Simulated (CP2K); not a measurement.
**C8H16 (cis-1,3-Dimethylcyclohexane) at MNDOD**

What is the vertical singlet–triplet gap of C8H16 (cis-1,3-Dimethylcyclohexane) at MNDOD? 

The results are computed with CP2K 2026.2.

6 further runs of the same task are left out: 2 that didn't finish, 4 set aside as unsound or not needed.

### 1 The structure to begin with

C8H16 has 24 atoms, charge 0, and is taken as a singlet. As SMILES, `C[C@@H]1CCC[C@H](C)C1`. Geometry: relaxed at GFN2-xTB. The six-membered ring is boat-like, not the chair, which as a rule lies lower.

Some bond lengths: C1–C2 1.526 Å, C2–C3 1.537 Å, C3–C4 1.533 Å, C4–C5 1.523 Å, C5–C6 1.539 Å, C6–C7 1.527 Å, C2–C8 1.528 Å, C6–C8 1.536 Å, C1–H9 1.088 Å, C1–H10 1.089 Å, C1–H11 1.088 Å, C2–H12 1.095 Å, C3–H13 1.092 Å, C3–H14 1.092 Å, C4–H15 1.091 Å, C4–H16 1.091 Å. Some angles: C1–C2–C3 110.8°, C1–C2–C8 111.3°, C3–C2–C8 109.6°, C2–C3–C4 111.9°, C3–C4–C5 110.5°, C4–C5–C6 111.0°, C5–C6–C7 111.3°, C5–C6–C8 110.5°, C7–C6–C8 110.2°, C2–C8–C6 111.2°.

### 2 Energy and forces at MNDOD

molecule.pdb

```
HETATM    1 C    MOL A   1       1.670  -0.452   2.105  1.00  0.00           C
HETATM    2 C    MOL A   1       1.103  -0.028   0.753  1.00  0.00           C
HETATM    3 C    MOL A   1       0.518   1.391   0.827  1.00  0.00           C
HETATM    4 C    MOL A   1      -0.592   1.607  -0.208  1.00  0.00           C
HETATM    5 C    MOL A   1      -0.311   0.798  -1.468  1.00  0.00           C
HETATM    6 C    MOL A   1      -0.377  -0.712  -1.180  1.00  0.00           C
HETATM    7 C    MOL A   1      -1.770  -1.270  -1.461  1.00  0.00           C
HETATM    8 C    MOL A   1       0.026  -1.001   0.274  1.00  0.00           C
HETATM    9 H    MOL A   1       2.151  -1.425   2.032  1.00  0.00           H
HETATM   10 H    MOL A   1       2.407   0.270   2.452  1.00  0.00           H
HETATM   11 H    MOL A   1       0.877  -0.517   2.847  1.00  0.00           H
HETATM   12 H    MOL A   1       1.919  -0.041   0.023  1.00  0.00           H
HETATM   13 H    MOL A   1       0.115   1.566   1.827  1.00  0.00           H
HETATM   14 H    MOL A   1       1.319   2.116   0.668  1.00  0.00           H
HETATM   15 H    MOL A   1      -0.667   2.668  -0.452  1.00  0.00           H
HETATM   16 H    MOL A   1      -1.554   1.299   0.204  1.00  0.00           H
HETATM   17 H    MOL A   1      -1.032   1.053  -2.247  1.00  0.00           H
HETATM   18 H    MOL A   1       0.680   1.064  -1.841  1.00  0.00           H
HETATM   19 H    MOL A   1       0.331  -1.220  -1.845  1.00  0.00           H
HETATM   20 H    MOL A   1      -2.026  -1.156  -2.513  1.00  0.00           H
HETATM   21 H    MOL A   1      -2.517  -0.747  -0.868  1.00  0.00           H
HETATM   22 H    MOL A   1      -1.813  -2.328  -1.211  1.00  0.00           H
HETATM   23 H    MOL A   1       0.388  -2.028   0.355  1.00  0.00           H
HETATM   24 H    MOL A   1      -0.845  -0.909   0.926  1.00  0.00           H
END
```

molecule.inp

```
&GLOBAL
  PROJECT molecule
  RUN_TYPE ENERGY_FORCE
  PRINT_LEVEL MEDIUM
&END GLOBAL
&FORCE_EVAL
  METHOD Quickstep
  &DFT
    &QS
      METHOD MNDOD
      EPS_DEFAULT 1.0E-10
      &SE
        &COULOMB
          CUTOFF [angstrom] 50
          RC_RANGE [angstrom] 0
        &END COULOMB
        &EXCHANGE
          CUTOFF [angstrom] 50
          RC_RANGE [angstrom] 0
        &END EXCHANGE
      &END SE
    &END QS
    &POISSON
      PERIODIC NONE
      POISSON_SOLVER ANALYTIC
    &END POISSON
    &SCF
      SCF_GUESS ATOMIC
      EPS_SCF 1.0E-06
      MAX_SCF 50
      &OT
        MINIMIZER CG
        PRECONDITIONER FULL_ALL
      &END OT
      &OUTER_SCF
        EPS_SCF 1.0E-06
        MAX_SCF 10
      &END OUTER_SCF
    &END SCF
    &PRINT
      &MOMENTS
        PERIODIC F
        REFERENCE COM
        MAX_MOMENT 1
      &END MOMENTS
      &MO_CUBES
        NLUMO 5
        NHOMO -1
        WRITE_CUBE F
      &END MO_CUBES
      &HIRSHFELD OFF
      &END HIRSHFELD
    &END PRINT
  &END DFT
  &SUBSYS
    &CELL
      ABC 12.9 13 13.4
      PERIODIC NONE
    &END CELL
    &TOPOLOGY
      COORD_FILE_NAME molecule.pdb
      COORD_FILE_FORMAT PDB
      CONN_FILE_FORMAT OFF
      &CENTER_COORDINATES
      &END CENTER_COORDINATES
    &END TOPOLOGY
  &END SUBSYS
  &PRINT
    &FORCES ON
    &END FORCES
  &END PRINT
&END FORCE_EVAL
```

The run is started by

```console
$ OMP_NUM_THREADS=1 cp2k.psmp molecule.inp > molecule.out
```

Standard output:

```text
CP2K| version string:                                       CP2K version 2026.2
[...]
 GLOBAL| Method name                                                        CP2K
[...]
 GLOBAL| Run type                                                   ENERGY_FORCE
[...]
                             - Atoms:                                         24
[...]
                             - Spherical basis functions:                     48
[...]
 Number of electrons:                                                         48
[...]
     1 OT CG       0.15E+00    0.0     0.28623452       -31.8477658026 -3.18E+01
[...]
     5 OT CG       0.36E+00    0.0     0.00000053       -45.9727556181 -1.88E-09
  *** SCF run converged in     5 steps ***
  Core-core repulsion energy [eV]:                           5553.00737792423934
  Core Hamiltonian energy [eV]:                             -1860.92270350858416
  Two-electron integral energy [eV]:                        -9886.13394896955651
  Electronic energy [eV]:                                   -6803.98967799336242
  Total energy [eV]:                                        -1250.98230006912286
  Atomic reference energy [eV]:                              1249.93889557186549
  Heat of formation [kcal/mol]:                               -24.06148122340794
[...]
 SE_DIPOLE| Moment [Debye]         -0.01093778      -0.00728949       0.00997333
 SE_DIPOLE| Derivative [a.u.]       0.00000000       0.00000000       0.00000000
 *** WARNING in qs_scf_post_se.F:140 :: Printing of MO cube files not ***
 *** implemented for Semi-Empirical method.                           ***
 ENERGY| Total FORCE_EVAL ( QS ) energy [hartree]            -45.972755618209106
 FORCES| Atomic forces [hartree/bohr]
 FORCES|   Atom     x               y               z               |f|
 FORCES|      1  5.83559453E-04  1.51026968E-03 -5.45507708E-03   5.69028313E-03
 FORCES|      2 -2.11032235E-03 -3.05150190E-04  1.52314861E-02   1.53800112E-02
 FORCES|      3 -4.03605267E-03 -5.03678933E-04 -5.64892495E-03   6.96087399E-03
 FORCES|      4  1.11061253E-02  3.96028321E-03 -5.49556320E-04   1.18038923E-02
 FORCES|      5 -5.76967393E-03 -2.82824250E-03  7.42320434E-04   6.46831759E-03
 FORCES|      6 -7.66328641E-03  1.19466138E-03  1.65296175E-03   7.93003512E-03
 FORCES|      7  5.62765148E-03 -4.63130786E-04 -2.18438275E-03   6.05445946E-03
 FORCES|      8  7.25911350E-03 -3.06061733E-03 -7.79474502E-03   1.10824256E-02
 FORCES|      9  9.11952240E-03 -1.51323257E-02  6.71728633E-04   1.76806162E-02
 FORCES|     10  1.27751099E-02  9.46321367E-03  6.96516654E-03   1.73571135E-02
 FORCES|     11 -1.02426244E-02 -2.43490652E-03  1.53032932E-02   1.85750076E-02
 FORCES|     12  1.63364512E-02  4.32890104E-04 -9.18890420E-03   1.87484131E-02
 FORCES|     13 -6.79145487E-03  7.18590919E-03  1.44506338E-02   1.75094822E-02
[...]
```

It took 1.5 s on 1 thread of Intel Xeon 6975P-C (Granite Rapids), shared host; peak memory 0.18 GiB.

### 3 The triplet, same level

molecule.pdb is that of step 2.

molecule.inp: that of step 2 with these lines changed.

```diff
@@ -1,3 +1,3 @@
 &GLOBAL
-  PROJECT molecule
+  PROJECT_NAME molecule
   RUN_TYPE ENERGY_FORCE
@@ -6,4 +6,7 @@
 &FORCE_EVAL
-  METHOD Quickstep
+  METHOD QUICKSTEP
   &DFT
+    CHARGE 0
+    MULTIPLICITY 3
+    UKS T
     &QS
@@ -29,6 +32,6 @@
       EPS_SCF 1.0E-06
-      MAX_SCF 50
-      &OT
+      MAX_SCF 40
+      &OT ON
         MINIMIZER CG
-        PRECONDITIONER FULL_ALL
+        PRECONDITIONER FULL_SINGLE_INVERSE
       &END OT
@@ -36,3 +39,3 @@
         EPS_SCF 1.0E-06
-        MAX_SCF 10
+        MAX_SCF 8
       &END OUTER_SCF
@@ -56,3 +59,3 @@
     &CELL
-      ABC 12.9 13 13.4
+      ABC [angstrom] 12.9 13 13.4
       PERIODIC NONE
```

The run is started by

```console
$ OMP_NUM_THREADS=1 cp2k.psmp molecule.inp > molecule.out
```

Standard output:

```text
CP2K| version string:                                       CP2K version 2026.2
[...]
 GLOBAL| Method name                                                        CP2K
[...]
 GLOBAL| Run type                                                   ENERGY_FORCE
[...]
                             - Atoms:                                         24
[...]
                             - Spherical basis functions:                     48
[...]
 Number of electrons:                                                         25
[...]
     1 OT CG       0.80E-01    0.0     0.11084887       -31.8550680539 -3.19E+01
[...]
     8 OT CG       0.52E+00    0.0     0.00000093       -45.7090460120 -9.20E-10
  *** SCF run converged in     8 steps ***
  Core-core repulsion energy [eV]:                           5553.00737792423934
  Core Hamiltonian energy [eV]:                             -1855.84181766220240
  Two-electron integral energy [eV]:                        -9881.94391402417750
  Electronic energy [eV]:                                   -6796.81377467429138
  Total energy [eV]:                                        -1243.80639675005204
  Atomic reference energy [eV]:                              1249.93889557186549
  Heat of formation [kcal/mol]:                               141.41879361407592
[...]
 SE_DIPOLE| Moment [Debye]          0.03463065      -0.13994819       0.13895398
 SE_DIPOLE| Derivative [a.u.]       0.00000000       0.00000000       0.00000000
 *** WARNING in qs_scf_post_se.F:140 :: Printing of MO cube files not ***
 *** implemented for Semi-Empirical method.                           ***
 ENERGY| Total FORCE_EVAL ( QS ) energy [hartree]            -45.709046012501148
 FORCES| Atomic forces [hartree/bohr]
 FORCES|   Atom     x               y               z               |f|
 FORCES|      1 -7.76450745E-04 -3.02762794E-03 -3.49937912E-03   4.69202098E-03
 FORCES|      2 -1.16517828E-02  1.74966682E-03 -3.76067164E-03   1.23680244E-02
 FORCES|      3 -3.16517850E-03 -1.10398376E-03 -5.41464730E-03   6.36832320E-03
 FORCES|      4  1.04101083E-02  6.11964634E-03 -3.51038747E-04   1.20807141E-02
 FORCES|      5  1.49030233E-03 -1.19031929E-02  2.07927650E-02   2.40051261E-02
 FORCES|      6 -8.58325117E-02  5.05744507E-02 -2.19503165E-01   2.41053178E-01
 FORCES|      7  1.54599073E-02 -1.83044105E-03  2.04831002E-02   2.57277407E-02
 FORCES|      8  8.07161139E-02 -3.80452955E-02  2.06404397E-01   2.24867318E-01
 FORCES|      9  9.20267064E-03 -1.51390925E-02  7.78082339E-04   1.77337723E-02
 FORCES|     10  1.25079545E-02  9.95945939E-03  6.03563972E-03   1.70900176E-02
 FORCES|     11 -1.02194865E-02 -2.38834654E-03  1.53911328E-02   1.86287163E-02
 FORCES|     12  1.72658936E-02  7.86085932E-04 -8.79493427E-03   1.93927791E-02
 FORCES|     13 -6.92573050E-03  7.34120042E-03  1.44574376E-02   1.76316894E-02
[...]
```

Wall time 2.7 s (1 thread of Intel Xeon 6975P-C (Granite Rapids), shared host); peak memory 0.19 GiB.

### 4 What came out

At MNDOD:

| quantity | value |
| --- | --- |
| singlet: total energy | -45.97276 Eh |
| singlet: dipole moment | 0.02 D |
| singlet: heat of formation at this unrelaxed shape | -24.1 kcal/mol |
| singlet: largest force on an atom | 1.001 eV/Å |
| triplet: total energy | -45.70905 Eh |
| triplet: dipole moment | 0.20 D |
| triplet: heat of formation at this unrelaxed shape | 141.4 kcal/mol |
| triplet: largest force on an atom | 12.395 eV/Å |
| vertical energy of the triplet above the singlet | 7.176 eV |

**Reading.** At this shape the triplet lies 7.18 eV (692 kJ/mol) above the singlet. The largest force (singlet) is 1.00 eV/Å: the shape isn't a stationary point for this species at this level.
